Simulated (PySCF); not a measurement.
# C₆H₆N₆Pt (+2): ligand-field states, part 2 of 2

PySCF 2.14.0. Atoms count from 0. The steps go on from the part before.

### 6 Ligand-field states: state-averaged CASSCF (axial bond length × 1.1)

Job settings and geometry (Å):

```
{"job": {"kind": "lf", "basis": {"metal": "x2c-TZVPall", "ligand": "x2c-SVPall"}, "nevpt": true, "reuse": true}, "charge": 2, "metal": "Pt", "open_shell": "d8"}
Pt     0.000000     0.000000     0.000000
N      0.000000     0.000000     2.442000
C      0.000000     0.000000     3.592000
H      0.000000     0.000000     4.672000
N      0.000000     0.000000    -2.442000
C      0.000000     0.000000    -3.592000
H      0.000000     0.000000    -4.672000
N      2.220000     0.000000     0.000000
C      3.370000     0.000000     0.000000
H      4.450000     0.000000     0.000000
N     -2.220000     0.000000     0.000000
C     -3.370000     0.000000     0.000000
H     -4.450000     0.000000     0.000000
N      0.000000     2.220000     0.000000
C      0.000000     3.370000     0.000000
H      0.000000     4.450000     0.000000
N     -0.000000    -2.220000     0.000000
C     -0.000000    -3.370000     0.000000
H     -0.000000    -4.450000     0.000000
```

Level: state-averaged CASSCF of the metal d shell, SC-NEVPT2 on the averaged canonical orbitals, state-interaction spin-orbit coupling.

The program printed:

```text
basis functions 279, electrons 160, active (8e, 5o)
start from the orbitals of the previous structure
stage 1: DIIS on the effective Fock matrix, level shift 0.30
cycle   1  E = -18969.1523994877  dE = -1.897e+04  max|g| = 1.476e+01
cycle   2  E = -18969.5622166631  dE = -4.098e-01  max|g| = 1.151e-01
cycle   3  E = -18969.5776691499  dE = -1.545e-02  max|g| = 3.653e-02
cycle   4  E = -18969.5794979203  dE = -1.829e-03  max|g| = 1.605e-02
cycle   5  E = -18969.5798265095  dE = -3.286e-04  max|g| = 1.005e-02
cycle   6  E = -18969.5799356572  dE = -1.091e-04  max|g| = 5.939e-03
cycle   7  E = -18969.5799701548  dE = -3.450e-05  max|g| = 2.971e-03
cycle   8  E = -18969.5799788408  dE = -8.686e-06  max|g| = 1.164e-03
cycle   9  E = -18969.5799805088  dE = -1.668e-06  max|g| = 4.856e-04
cycle  10  E = -18969.5799807279  dE = -2.192e-07  max|g| = 2.273e-04
cycle  11  E = -18969.5799807714  dE = -4.341e-08  max|g| = 9.595e-05
cycle  12  E = -18969.5799807833  dE = -1.195e-08  max|g| = 4.114e-05
cycle  13  E = -18969.5799807857  dE = -2.441e-09  max|g| = 1.979e-05
cycle  14  E = -18969.5799807867  dE = -9.823e-10  max|g| = 1.135e-05
cycle  15  E = -18969.5799807870  dE = -2.256e-10  max|g| = 7.204e-06
converged average energy = -18969.5799807870

 mult deg   label        CASSCF/cm-1   NEVPT2/cm-1
   3   1   3B1g                0.0           0.0
   1   1   1A1g             9145.6        5962.6
   1   1   1B1g            11019.3        9161.8
   3   2   3Eg             14253.5       16595.2
   3   1   3A2g            21337.9       22693.6
   3   1   3B2g            20574.3       23722.9
   1   1   1A1g            26192.6       24160.4
   1   2   1Eg             25876.2       26382.3
   3   2   3Eg             26265.7       28858.6
   1   1   1A2g            28808.0       29085.2
   1   1   1B2g            30967.4       32661.9
   1   2   1Eg             35707.4       36712.9
   3   1   3A2g            37119.8       41164.9
   3   2   3Eg             38171.1       41671.7
   1   1   1B1g            47160.6       50825.8
   1   1   1A1g            47358.8       51098.3
   1   2   1Eg             47442.4       51154.6
   1   1   1B2g            47585.9       51187.4
   1   1   1A1g            66971.0       66774.9

spin-orbit levels / cm-1
      0.00  x1  3B1g 0.90 3Eg 0.08
    108.81  x2  3B1g 0.91 3Eg 0.04
   5286.43  x1  1A1g 0.84 3Eg 0.10 3A2g 0.05
   8133.20  x1  1B1g 0.82 3Eg 0.10 3B2g 0.05
  14724.93  x1  3Eg 0.72 3A2g 0.21 1A1g 0.04
  14984.33  x1  3Eg 0.89 1A2g 0.05 3Eg 0.04
  16924.56  x2  3Eg 0.69 3A2g 0.16 1Eg 0.08
  20321.55  x1  3Eg 0.54 3Eg 0.25 3B2g 0.11
  20849.91  x1  3Eg 0.80 3B1g 0.07 3Eg 0.07
  21359.79  x1  1A1g 0.50 3Eg 0.38 3A2g 0.06
  23369.45  x2  3B2g 0.61 3Eg 0.22 1Eg 0.05
  23898.60  x1  3B2g 0.56 3Eg 0.32 3Eg 0.11
  25436.35  x2  3A2g 0.61 3Eg 0.20 1Eg 0.09
  26943.77  x1  3A2g 0.58 1A1g 0.18 1A1g 0.09
  28557.08  x2  1Eg 0.69 3A2g 0.17 3Eg 0.04
  29876.37  x1  3Eg 0.51 1B2g 0.22 3Eg 0.17
  30364.24  x1  3Eg 0.44 1A2g 0.44 3Eg 0.10
  32248.79  x2  3Eg 0.61 3B2g 0.24 3A2g 0.07
  33451.30  x1  1B2g 0.50 3Eg 0.39 3Eg 0.09
  33453.03  x1  3Eg 0.50 1A2g 0.50
  33794.04  x1  3Eg 0.52 3B2g 0.23 1B1g 0.09
  34306.19  x1  3Eg 0.45 1A1g 0.29 3A2g 0.12
  38949.31  x2  1Eg 0.77 3Eg 0.11 3A2g 0.09
  42312.39  x1  3Eg 0.63 3A2g 0.17 1A1g 0.11
  44698.03  x1  3Eg 0.96
  44773.18  x2  3Eg 0.65 3A2g 0.29 1Eg 0.03
  45176.24  x1  3A2g 0.63 3Eg 0.24 1A1g 0.04
  45761.20  x1  3Eg 0.88 3B2g 0.05 1B1g 0.03
  46376.20  x2  3A2g 0.43 3Eg 0.20 1Eg 0.13
  47466.24  x1  3Eg 0.62 1B2g 0.20 1B2g 0.15
```

It took 54 s on 1 thread of Intel Xeon 6975P-C, shared host; peak memory 0.96 GiB.

Warnings kept with the result: strongly covalent, metal-shell active space is small for this complex.

Key values:

```
             quantity      value
spin-orbit constant ζ  4320 cm⁻¹
```

Powder susceptibility:

```
T (K)  χT (cm³ K/mol)  μ(eff)
    2           0.044    0.59
   20           0.438    1.87
  100           1.439    3.39
  300           1.636    3.62
```

### 7 Ligand-field states: state-averaged CASSCF (axial bond length × 1.2)

Settings changed since step 6:

```diff
@@ -2,8 +2,8 @@
 Pt     0.000000     0.000000     0.000000
-N      0.000000     0.000000     2.442000
-C      0.000000     0.000000     3.592000
-H      0.000000     0.000000     4.672000
-N      0.000000     0.000000    -2.442000
-C      0.000000     0.000000    -3.592000
-H      0.000000     0.000000    -4.672000
+N      0.000000     0.000000     2.664000
+C      0.000000     0.000000     3.814000
+H      0.000000     0.000000     4.894000
+N      0.000000     0.000000    -2.664000
+C      0.000000     0.000000    -3.814000
+H      0.000000     0.000000    -4.894000
 N      2.220000     0.000000     0.000000
```

Level: state-averaged CASSCF of the metal d shell, SC-NEVPT2 on the averaged canonical orbitals, state-interaction spin-orbit coupling.

The program printed:

```text
basis functions 279, electrons 160, active (8e, 5o)
start from the orbitals of the previous structure
stage 1: DIIS on the effective Fock matrix, level shift 0.30
cycle   1  E = -18968.8460026526  dE = -1.897e+04  max|g| = 1.650e+01
cycle   2  E = -18969.5456631876  dE = -6.997e-01  max|g| = 1.675e-01
cycle   3  E = -18969.5815213608  dE = -3.586e-02  max|g| = 5.436e-02
cycle   4  E = -18969.5864519285  dE = -4.931e-03  max|g| = 2.586e-02
cycle   5  E = -18969.5873870426  dE = -9.351e-04  max|g| = 1.288e-02
cycle   6  E = -18969.5876855078  dE = -2.985e-04  max|g| = 5.811e-03
cycle   7  E = -18969.5877685706  dE = -8.306e-05  max|g| = 3.017e-03
cycle   8  E = -18969.5877895197  dE = -2.095e-05  max|g| = 1.425e-03
cycle   9  E = -18969.5877930705  dE = -3.551e-06  max|g| = 6.672e-04
cycle  10  E = -18969.5877939013  dE = -8.308e-07  max|g| = 3.240e-04
cycle  11  E = -18969.5877939991  dE = -9.782e-08  max|g| = 1.445e-04
cycle  12  E = -18969.5877940402  dE = -4.108e-08  max|g| = 7.604e-05
cycle  13  E = -18969.5877940530  dE = -1.288e-08  max|g| = 5.248e-05
cycle  14  E = -18969.5877940616  dE = -8.567e-09  max|g| = 3.960e-05
cycle  15  E = -18969.5877940658  dE = -4.206e-09  max|g| = 3.325e-05
cycle  16  E = -18969.5877940681  dE = -2.285e-09  max|g| = 2.913e-05
cycle  17  E = -18969.5877940700  dE = -1.852e-09  max|g| = 2.481e-05
cycle  18  E = -18969.5877940711  dE = -1.117e-09  max|g| = 2.163e-05
cycle  19  E = -18969.5877940733  dE = -2.230e-09  max|g| = 1.209e-05
cycle  20  E = -18969.5877940736  dE = -3.383e-10  max|g| = 1.020e-05
cycle  21  E = -18969.5877940736  dE = -3.638e-12  max|g| = 1.010e-05
cycle  22  E = -18969.5877940736  dE =  1.455e-11  max|g| = 1.031e-05
cycle  23  E = -18969.5877940736  dE =  1.091e-11  max|g| = 1.047e-05
cycle  24  E = -18969.5877940736  dE =  4.729e-11  max|g| = 1.075e-05
cycle  25  E = -18969.5877940735  dE =  4.366e-11  max|g| = 1.102e-05
cycle  26  E = -18969.5877940735  dE =  4.729e-11  max|g| = 1.130e-05
cycle  27  E = -18969.5877940735  dE =  1.819e-11  max|g| = 1.148e-05
cycle  28  E = -18969.5877940735  dE = -1.091e-11  max|g| = 1.141e-05
cycle  29  E = -18969.5877940738  dE = -3.456e-10  max|g| = 8.391e-06
converged average energy = -18969.5877940738

 mult deg   label        CASSCF/cm-1   NEVPT2/cm-1
   3   1   3B1g                0.0           0.0
   1   1   1A1g             4906.1         821.4
   1   1   1B1g            10289.3        8615.3
   3   2   3Eg              9905.8       11317.5
   3   1   3A2g            16644.4       17201.5
   1   2   1Eg             21340.4       20971.2
   1   1   1A2g            24106.2       23633.4
   3   1   3B2g            20671.9       23791.5
   3   2   3Eg             25097.9       28200.4
   1   1   1A1g            30644.5       29845.8
   1   1   1B2g            30107.5       31941.0
   3   1   3A2g            32654.3       35865.0
   3   2   3Eg             34687.4       36854.9
   1   2   1Eg             36474.6       37468.3
   1   1   1B1g            42930.4       45662.3
   1   1   1A1g            42842.2       45756.8
   1   2   1Eg             42961.9       45836.7
   1   1   1B2g            43656.2       46315.3
   1   1   1A1g            63387.7       62235.1

spin-orbit levels / cm-1
      0.00  x1  3B1g 0.86 3Eg 0.12
    209.63  x2  3B1g 0.88 3Eg 0.08
    627.88  x1  1A1g 0.84 3Eg 0.10 3A2g 0.05
   7213.15  x1  1B1g 0.73 3Eg 0.21 3B2g 0.04
   9754.98  x1  3Eg 0.74 3A2g 0.20 1A1g 0.04
   9967.96  x1  3Eg 0.91 1A2g 0.05 3Eg 0.03
  12332.92  x2  3Eg 0.65 3A2g 0.17 1Eg 0.10
  17172.83  x1  3Eg 0.81 3B1g 0.12 3Eg 0.03
  17675.86  x1  3Eg 0.68 1B1g 0.19 3Eg 0.12
  20328.32  x2  3A2g 0.62 3Eg 0.24 3Eg 0.06
  20683.77  x1  3A2g 0.54 3Eg 0.22 1A1g 0.09
  22919.51  x1  3B2g 0.62 3Eg 0.29 3Eg 0.07
  23103.80  x2  1Eg 0.43 3B2g 0.35 3Eg 0.07
  24247.57  x2  1Eg 0.32 3B2g 0.27 3A2g 0.17
  25572.24  x1  3Eg 0.35 1A1g 0.34 3A2g 0.14
  26435.24  x1  1A2g 0.82 3Eg 0.09 3Eg 0.08
  28942.45  x1  1B2g 0.37 3Eg 0.35 3Eg 0.24
  31963.27  x1  3Eg 0.86 1A2g 0.12
  32017.73  x2  3Eg 0.44 3B2g 0.29 3A2g 0.18
  32120.12  x1  3Eg 0.69 1B2g 0.25 3Eg 0.04
  33755.70  x1  3Eg 0.40 3B2g 0.26 3Eg 0.17
  35348.25  x1  1A1g 0.41 3A2g 0.20 3Eg 0.19
  38283.90  x2  1Eg 0.39 3A2g 0.26 3Eg 0.23
  39399.50  x1  3Eg 0.68 1A1g 0.17 1A1g 0.06
  40518.87  x1  3A2g 0.62 3Eg 0.19 1A1g 0.08
  40602.38  x2  3Eg 0.80 3A2g 0.15
  40779.52  x1  3Eg 0.96
  41214.61  x1  3Eg 0.81 3Eg 0.08 3B2g 0.08
  43484.46  x2  1Eg 0.52 3A2g 0.28 1Eg 0.12
  44424.47  x1  3Eg 0.47 1B2g 0.32 1B2g 0.16
```

It took 77 s on 1 thread of Intel Xeon 6975P-C, shared host; peak memory 0.98 GiB.

Warnings kept with the result: strongly covalent, metal-shell active space is small for this complex.

From this job:

```
             quantity      value
spin-orbit constant ζ  4322 cm⁻¹
```

Powder susceptibility:

```
T (K)  χT (cm³ K/mol)  μ(eff)
    2           0.026    0.46
   20           0.259    1.44
  100           1.187    3.08
  300           1.705    3.69
```

### 8 The runs side by side

From the NEVPT2 states (cm⁻¹; the spread is that of the fitted one-electron ligand-field levels):

```
step                   setting  ground state    next state  orbital spread  Racah B     ζ  μ(eff), 300 K
   2                  as given          3A2g   1Eg at 9982           23396      793  4297           3.48
   3   axial bond length × 0.9          3B1g  1A1g at 2152           33549      769  4214           3.36
   4  axial bond length × 0.95          3B1g  1A1g at 7104           28238      786  4267           3.42
   5  axial bond length × 1.05          3B1g  1A1g at 8771           23196      811  4312           3.55
   6   axial bond length × 1.1          3B1g  1A1g at 5963           23199      817  4320           3.62
   7   axial bond length × 1.2          3B1g   1A1g at 821           23454      797  4322           3.69
```

### 9 Results

The summary covers parts 1 to 2.

| quantity | value |
| --- | --- |
| spin-orbit constant ζ (step 2, state-averaged CASSCF) | 4297 cm⁻¹ |
| ground multiplicity, μ(eff) at 300 K (step 2, 6 donors at 2.22 Å) | 3, 3.48 μB |
| ground multiplicity, μ(eff) at 300 K (step 3, 6 donors at 2.00 to 2.22 Å) | 3, 3.36 μB |
| ground multiplicity, μ(eff) at 300 K (step 4, 6 donors at 2.11 to 2.22 Å) | 3, 3.42 μB |
| ground multiplicity, μ(eff) at 300 K (step 5, 6 donors at 2.22 to 2.33 Å) | 3, 3.55 μB |
| ground multiplicity, μ(eff) at 300 K (step 6, 6 donors at 2.22 to 2.44 Å) | 3, 3.62 μB |
| ground multiplicity, μ(eff) at 300 K (step 7, 6 donors at 2.22 to 2.66 Å) | 3, 3.69 μB |

In step 2, χT goes from 1.50 at 2 K to 1.52 cm³ K/mol at 300 K: nearly flat, so one level governs the whole range. In step 7 the ground spin is not settled: NEVPT2 puts multiplicity 3 lowest, 821 cm⁻¹ below multiplicity 1, within the method's error. The spread of the ligand-field levels runs from 23196 cm⁻¹ (axial bond length × 1.05) to 33549 cm⁻¹ (axial bond length × 0.9); μ(eff) at 300 K: 3.36 to 3.69 μB. The bonding is strongly covalent, and an active space of the metal's shell alone is small for it, so these values are rough.
